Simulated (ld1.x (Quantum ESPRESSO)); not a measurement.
**Pseudopotential generation for manganese: ultrasoft, LDA (PW92)**

Do these settings give a usable potential? It is generated, then checked for transferability, scattering, ghosts and hardness.

Method: ld1.x (Quantum ESPRESSO) 7.5, LDA (PW92), scalar-relativistic.

### 1 Starting point

Typed settings, in words:

```json
{
  "element": "manganese (Mn, Z = 25)",
  "type": "ultrasoft",
  "frozen core": "[Ne]",
  "valence charge": "15",
  "reference configuration": "3s2 3p6 3d5 4s0 4p0 (charge +2)",
  "partial waves": "3s (bound): rcut 1.55, rcutus 1.85 bohr; 4s (bound, empty): rcut 1.55, rcutus 1.85 bohr; 3p (bound): rcut 1.40, rcutus 1.85 bohr; 4p (bound, empty): rcut 1.40, rcutus 1.85 bohr; 3d (bound): rcut 1.50, rcutus 1.90 bohr; 3d channel at -1.15 Ry: rcut 1.50, rcutus 1.90 bohr",
  "local potential": "all-electron potential smoothed inside 1.70 bohr (lloc = -1)",
  "core correction": "a·sin(br)/r model core inside 1.65 bohr",
  "augmentation charge": "PSQ, radius 1.20 bohr"
}
```

The nodes and maxima of the atom's own shells, from an earlier all-electron run, set the scale for the radii.

All-electron outer shells of the reference configuration (LDA (PW92), scalar-relativistic, ld1.x):

| shell | level (eV) | outermost node (bohr) | outermost maximum (bohr) |
| --- | --- | --- | --- |
| 2p | -647.47 | – | 0.19 |
| 3s | -103.31 | 0.34 | 0.74 |
| 3p | -72.40 | 0.31 | 0.75 |
| 3d | -24.62 | – | 0.75 |
| 4s | -19.58 | 1.05 | 2.24 |
| 4p | -13.90 | 1.14 | 2.63 |
| 4f | -3.72 | – | 6.64 |

### 2 Generating the potential

Input file Mn.in:

```
 &input
   title='Mn', zed=25., rel=1, dft='PW', iswitch=3,
   config='[Ar] 3d5 4s0 4p0',
   nld=3, rlderiv=2.05, eminld=-10.0, emaxld=5.0, deld=0.04
 /
 &inputp
   pseudotype=3, tm=.true., lloc=-1, rcloc=1.70,
   nlcc=.true., rcore=1.65,
   which_augfun='PSQ', rmatch_augfun=1.20,
   file_pseudopw='Mn.UPF', file_wfcaegen='ae.wfc', file_wfcncgen='nc.wfc', file_beta='beta', file_chi='chi', file_wfcusgen='us.wfc'
 /
6
3S  1  0   2.00   0.00  1.55  1.85  0.0
4S  2  0   0.00   0.00  1.55  1.85  0.0
3P  2  1   6.00   0.00  1.40  1.85  0.0
4P  3  1   0.00   0.00  1.40  1.85  0.0
3D  3  2   5.00   0.00  1.50  1.90  0.0
3D  3  2   0.00  -1.15  1.50  1.90  0.0
 &test
   configts(1)='3s2 3p6 3d5 4s0 4p0'
 /
```

Started as:

```console
$ ld1.x < Mn.in > Mn.out
```

Output in Mn.out (without the banner and most projector matrices):

```text
     Program LD1 v.7.5
     --------------------------- All-electron run ----------------------------

     Mn
     scalar relativistic calculation

     atomic number is 25.00
     dft =PW   lsd =0 sic =0 latt =0  beta=0.20 tr2=1.0E-14
     Exchange-correlation= PW
                           (   1   4   0   0   0   0   0)
     mesh =1187 r(mesh) = 100.09544 a.u. xmin = -7.00 dx = 0.01250
     1 Ry =  13.60569312 eV, c = 137.03599908

     n l     nl                  e(Ry)          e(Ha)          e(eV)
     1 0     1S 1( 2.00)      -472.7971      -236.3986     -6432.7327
     2 0     2S 1( 2.00)       -55.8495       -27.9248      -759.8715
     2 1     2P 1( 6.00)       -47.5885       -23.7942      -647.4743
     3 0     3S 1( 2.00)        -7.5933        -3.7967      -103.3126
     3 1     3P 1( 6.00)        -5.3216        -2.6608       -72.4038
     3 2     3D 1( 5.00)        -1.8097        -0.9048       -24.6217
     4 0     4S 1( 0.00)        -1.4390        -0.7195       -19.5779
     4 1     4P 1( 0.00)        -1.0218        -0.5109       -13.9027

     final scf error:  5.5E-15 reached in  27 iterations

     Etot =   -2310.481058 Ry,   -1155.240529 Ha,  -31435.696246 eV

     Ekin =    2334.904834 Ry,    1167.452417 Ha,   31767.998645 eV
     Encl =   -5490.154790 Ry,   -2745.077395 Ha,  -74697.361276 eV
     Eh   =     943.437886 Ry,     471.718943 Ha,   12836.126360 eV
     Exc  =     -98.668988 Ry,     -49.334494 Ha,   -1342.459976 eV

     normalization and overlap integrals

     s(1S/1S) =  1.000000  <r> =   0.0610  <r2> =    0.0050  r(max) =   0.0400
     s(2S/2S) =  1.000000  <r> =   0.2801  <r2> =    0.0927  r(max) =   0.2331
     s(2P/2P) =  1.000000  <r> =   0.2474  <r2> =    0.0753  r(max) =   0.1885
     s(3S/3S) =  1.000000  <r> =   0.8538  <r2> =    0.8421  r(max) =   0.7361
     s(3P/3P) =  1.000000  <r> =   0.9051  <r2> =    0.9666  r(max) =   0.7547
     s(3D/3D) =  1.000000  <r> =   1.1471  <r2> =    1.6999  r(max) =   0.7547
     s(4S/4S) =  1.000000  <r> =   2.5600  <r2> =    7.4236  r(max) =   2.2392
     s(4P/4P) =  1.000000  <r> =   3.0366  <r2> =   10.4981  r(max) =   2.6343

     ------------------------ End of All-electron run ------------------------

     --------------------- Generating US pseudopotential ---------------------

      Generating local potential from pseudized AE potential:
      Matching radius rcloc =   1.7000

      Local pseudo, rcloc= 1.701 Estimated cut-off energy=     8.02 Ry

      Computing core charge for nlcc:

       r > 1.66 : true rho core
       r < 1.66 : rho core = a sin(br)/r    a=   0.00  b=   1.81

      Integrated core pseudo-charge :   0.00
      Wfc-us  3S rcutus= 1.833  Estimated cut-off energy=    17.09 Ry
      Wfc-us  4S rcutus= 1.833  Estimated cut-off energy=    35.50 Ry
      Wfc-us  3P rcutus= 1.833  Estimated cut-off energy=    25.90 Ry
      Wfc-us  4P rcutus= 1.833  Estimated cut-off energy=    20.08 Ry
      Wfc-us  3D rcutus= 1.880  Estimated cut-off energy=    33.27 Ry
      Wfc-us  3D rcutus= 1.880  Estimated cut-off energy=    49.34 Ry

     Q pseudized with Bessel functions
     Expected ecutrho=     272.4220 due to l1=  2   l2=  2

     ------------------- End of pseudopotential generation -------------------

     [... the all-electron block is printed once more ...]


     Computing logarithmic derivative in   2.03887
     Computing logarithmic derivative in   2.03887
     Computing the partial wave expansion
     R is outside the sphere for l=    0 j= 0.00
     R is outside the sphere for l=    0 j= 0.00
     R is outside the sphere for l=    1 j= 0.00
     R is outside the sphere for l=    1 j= 0.00
     R is outside the sphere for l=    2 j= 0.00
     R is outside the sphere for l=    2 j= 0.00

     ---------------------- Testing the pseudopotential ----------------------

     Mn
     scalar relativistic calculation

     atomic number is 25.00   valence charge is 15.00
     dft =PW   lsd =0 sic =0 latt =0  beta=0.20 tr2=1.0E-14
     mesh =1187 r(mesh) = 100.09544 xmin = -7.00 dx = 0.01250

     n l     nl             e AE (Ry)        e PS (Ry)    De AE-PS (Ry)
     1 0     3S   1( 2.00)       -7.59333       -7.59333       -0.00000
     2 1     3P   1( 6.00)       -5.32158       -5.32158       -0.00000
     3 2     3D   1( 5.00)       -1.80966       -1.80966        0.00000
     2 0     4S   1( 0.00)       -1.43895       -1.43895        0.00000
     3 1     4P   1( 0.00)       -1.02183       -1.02182       -0.00000

     eps = 4.4E-18  iter =  4

     Etot =   -2310.481058 Ry,   -1155.240529 Ha,  -31435.696246 eV
     Etotps =  -206.555129 Ry,    -103.277565 Ha,   -2810.325699 eV

     Ekin =      27.438150 Ry,      13.719075 Ha,     373.315047 eV
     Encl =    -386.375430 Ry,    -193.187715 Ha,   -5256.905534 eV
     Ehrt =     157.044220 Ry,      78.522110 Ha,    2136.695464 eV
     Ecxc =     -21.131882 Ry,     -10.565941 Ha,    -287.513905 eV
     (Ecc =      -0.000000 Ry,      -0.000000 Ha,      -0.000001 eV)
     Epseu=      16.469814 Ry,       8.234907 Ha,     224.083229 eV

     ---------------------- End of pseudopotential test ----------------------
```

It took 0.67 s on 1 thread of Neoverse-V2, shared host. (Generation and the later configuration tests together.)

Partial waves on a coarse radial grid (AE all-electron, PS pseudo):

| r (bohr) | 4s AE | 4s PS | 4p AE | 4p PS |
| --- | --- | --- | --- | --- |
| 0.095 | -0.0529 | 0.3013 | 0.1462 | -0.0014 |
| 0.190 | -0.2096 | 0.5766 | 0.1555 | -0.0055 |
| 0.285 | -0.0990 | 0.8030 | 0.0314 | -0.0113 |
| 0.380 | 0.0932 | 0.9629 | -0.1144 | -0.0177 |
| 0.475 | 0.2494 | 1.0460 | -0.2249 | -0.0229 |
| 0.570 | 0.3314 | 1.0500 | -0.2842 | -0.0254 |
| 0.665 | 0.3414 | 0.9808 | -0.2962 | -0.0232 |
| 0.760 | 0.2962 | 0.8503 | -0.2712 | -0.0149 |
| 0.855 | 0.2146 | 0.6755 | -0.2204 | 0.0008 |
| 0.950 | 0.1124 | 0.4753 | -0.1532 | 0.0247 |
| 1.045 | 0.0016 | 0.2684 | -0.0770 | 0.0569 |
| 1.140 | -0.1095 | 0.0706 | 0.0029 | 0.0970 |
| 1.235 | -0.2155 | -0.1061 | 0.0828 | 0.1439 |
| 1.330 | -0.3129 | -0.2552 | 0.1601 | 0.1962 |
| 1.425 | -0.3998 | -0.3750 | 0.2331 | 0.2518 |
| 1.520 | -0.4754 | -0.4677 | 0.3006 | 0.3087 |
| 1.615 | -0.5392 | -0.5381 | 0.3620 | 0.3646 |
| 1.710 | -0.5917 | -0.5918 | 0.4169 | 0.4173 |
| 1.805 | -0.6335 | -0.6335 | 0.4652 | 0.4652 |
| 1.900 | -0.6653 | -0.6653 | 0.5070 | 0.5070 |
| 1.995 | -0.6879 | -0.6879 | 0.5424 | 0.5424 |
| 2.090 | -0.7022 | -0.7022 | 0.5718 | 0.5718 |
| 2.185 | -0.7092 | -0.7092 | 0.5955 | 0.5955 |
| 2.280 | -0.7098 | -0.7098 | 0.6137 | 0.6137 |
| 2.375 | -0.7049 | -0.7049 | 0.6269 | 0.6269 |
| 2.470 | -0.6952 | -0.6952 | 0.6357 | 0.6357 |

### 3 Configuration tests

Input file Mn.test.in:

```
 &input
   title='Mn', zed=25., rel=1, dft='PW', iswitch=2,
   config='[Ar] 3d5 4s0 4p0'
 /
 &test
   file_pseudo='Mn.UPF', nconf=10,
   configts(1)='3s2 3p6 3d5 4s0 4p0',
   configts(2)='3s2 3p6 3d5 4s2 4p0',
   configts(3)='3s2 3p6 3d5 4s1 4p0',
   configts(4)='3s2 3p6 3d4 4s0 4p0',
   configts(5)='3s1 3p6 3d5 4s2 4p0',
   configts(6)='3s2 3p6 3d5 4s1 4p1',
   configts(7)='3s2 3p6 3d5 4s0 4p1',
   configts(8)='3s2 3p6 3d6 4s0 4p0',
   configts(9)='3s2 3p6 3d5 4s0 4p0', lsdts(9)=1,
   configts(10)='3s2 3p6 3d5 4s2 4p0', lsdts(10)=1
 /
```

Started as:

```console
$ ld1.x < Mn.test.in > Mn.test.out
```

Mn.test.out, the pseudopotential blocks:

```text
     ---------------------- Testing the pseudopotential ----------------------

     Mn
     scalar relativistic calculation

     atomic number is 25.00   valence charge is 15.00
     dft =PW   lsd =0 sic =0 latt =0  beta=0.20 tr2=1.0E-14
     mesh =1187 r(mesh) = 100.09544 xmin = -7.00 dx = 0.01250

     n l     nl             e AE (Ry)        e PS (Ry)    De AE-PS (Ry)
     1 0     3S   1( 2.00)       -7.59333       -7.59333       -0.00000
     2 1     3P   1( 6.00)       -5.32158       -5.32158       -0.00000
     3 2     3D   1( 5.00)       -1.80966       -1.80966        0.00000
     2 0     4S   1( 0.00)       -1.43895       -1.43895        0.00000
     3 1     4P   1( 0.00)       -1.02183       -1.02182       -0.00000

     eps = 4.4E-18  iter =  4

     Etot =   -2310.481058 Ry,   -1155.240529 Ha,  -31435.696246 eV
     Etotps =  -206.555129 Ry,    -103.277565 Ha,   -2810.325699 eV

     Ekin =      27.438150 Ry,      13.719075 Ha,     373.315047 eV
     Encl =    -386.375430 Ry,    -193.187715 Ha,   -5256.905534 eV
     Ehrt =     157.044220 Ry,      78.522110 Ha,    2136.695464 eV
     Ecxc =     -21.131882 Ry,     -10.565941 Ha,    -287.513905 eV
     (Ecc =      -0.000000 Ry,      -0.000000 Ha,      -0.000001 eV)
     Epseu=      16.469814 Ry,       8.234907 Ha,     224.083229 eV

     ---------------------- End of pseudopotential test ----------------------
```

9 tests gave no usable energy difference (3s2 3p6 3d5 4s2 4p0; 3s2 3p6 3d5 4s1 4p0; 3s2 3p6 3d4 4s0 4p0; 3s1 3p6 3d5 4s2 4p0; others); the test run stopped with "negative rho".

### 4 Logarithmic derivatives

Taken from the files of the generation run. The phase is arctan(r·u′/u) with u = r·R, unwrapped, with energies in Ry. A pole is an energy at which the radial function vanishes at the test radius. The pseudo phase is shifted by a multiple of π to meet the all-electron one at the reference energy. Levels narrower than the energy grid can be missing from the poles. Left out: s, where the overlap operator is not positive , so their phases aren't trusted. The last column is the largest difference on the grid between −1 and +1 Ry.

| channel | radius (bohr) | reference (Ry) | poles AE | poles PS | window around the reference with phases within 0.05 rad (Ry) | largest difference near zero (rad) |
| --- | --- | --- | --- | --- | --- | --- |
| p | 2.04 | -1.02 | -5.17, 4.71 | -5.17 | the whole range | 0.031 |
| d | 2.04 | -1.81 | -1.38 | -1.38 | below 1.8 | 0.004 |

Phases (rad) along the scan:

| E (Ry) | p AE | p PS | d AE | d PS |
| --- | --- | --- | --- | --- |
| -10.00 | 1.392 | 1.394 | 1.406 | 1.406 |
| -9.52 | 1.385 | 1.387 | 1.401 | 1.401 |
| -9.04 | 1.378 | 1.380 | 1.396 | 1.396 |
| -8.56 | 1.369 | 1.372 | 1.390 | 1.390 |
| -8.08 | 1.359 | 1.361 | 1.384 | 1.384 |
| -7.60 | 1.347 | 1.349 | 1.377 | 1.377 |
| -7.12 | 1.330 | 1.333 | 1.369 | 1.369 |
| -6.64 | 1.305 | 1.308 | 1.359 | 1.360 |
| -6.16 | 1.257 | 1.260 | 1.349 | 1.349 |
| -5.68 | 1.059 | 1.064 | 1.337 | 1.337 |
| -5.20 | -1.545 | -1.544 | 1.322 | 1.322 |
| -4.72 | -1.737 | -1.735 | 1.303 | 1.304 |
| -4.24 | -1.792 | -1.790 | 1.279 | 1.279 |
| -3.76 | -1.831 | -1.829 | 1.246 | 1.246 |
| -3.28 | -1.869 | -1.867 | 1.193 | 1.194 |
| -2.80 | -1.911 | -1.910 | 1.093 | 1.093 |
| -2.32 | -1.966 | -1.964 | 0.773 | 0.773 |
| -1.84 | -2.041 | -2.040 | -0.961 | -0.961 |
| -1.36 | -2.153 | -2.153 | -1.583 | -1.583 |
| -0.88 | -2.341 | -2.341 | -1.740 | -1.740 |
| -0.40 | -2.683 | -2.679 | -1.838 | -1.838 |
| 0.08 | -3.253 | -3.235 | -1.934 | -1.933 |
| 0.56 | -3.823 | -3.794 | -2.057 | -2.055 |
| 1.04 | -4.166 | -4.136 | -2.255 | -2.247 |
| 1.52 | -4.354 | -4.325 | -2.629 | -2.602 |
| 2.00 | -4.466 | -4.439 | -3.285 | -3.222 |
| 2.48 | -4.541 | -4.513 | -3.895 | -3.833 |
| 2.96 | -4.594 | -4.566 | -4.221 | -4.175 |
| 3.44 | -4.635 | -4.605 | -4.392 | -4.356 |
| 3.92 | -4.668 | -4.636 | -4.494 | -4.463 |
| 4.40 | -4.696 | -4.662 | -4.562 | -4.533 |
| 4.88 | -4.721 | -4.683 | -4.611 | -4.583 |

### 5 Cutoff and ghost test in a Bessel basis

A separate test, outside the generator: the pseudo-atom's Hamiltonian at the reference potential is diagonalised in spherical Bessel functions j_l(qr) that vanish at 20 bohr, with q² up to the cutoff.

No cutoffs are read. The overlap operator is not positive in s (lowest eigenvalue -30.906), so the test is not defined there. The ghost test is not conclusive.

### 6 What came out

| quantity | value |
| --- | --- |
| cutoffs | not determined |
| bound ghosts | not determined |
| configuration tests | no usable energy difference |
| largest phase difference near zero energy, channels read | 0.031 rad |
| lowest eigenvalue of the overlap (Bessel basis) | -30.906 (s) |
| density cutoff estimated by the generator | 272 Ry |

**Reading.** The overlap operator is not positive definite in s, so a plane-wave run would break down once the basis is large enough. The test run broke off, so later configurations gave nothing; no test gave an energy difference. No cutoffs are read. Ghosts could not be judged. Near zero energy the largest phase difference among the channels read is 0.03 rad, in the p channel.
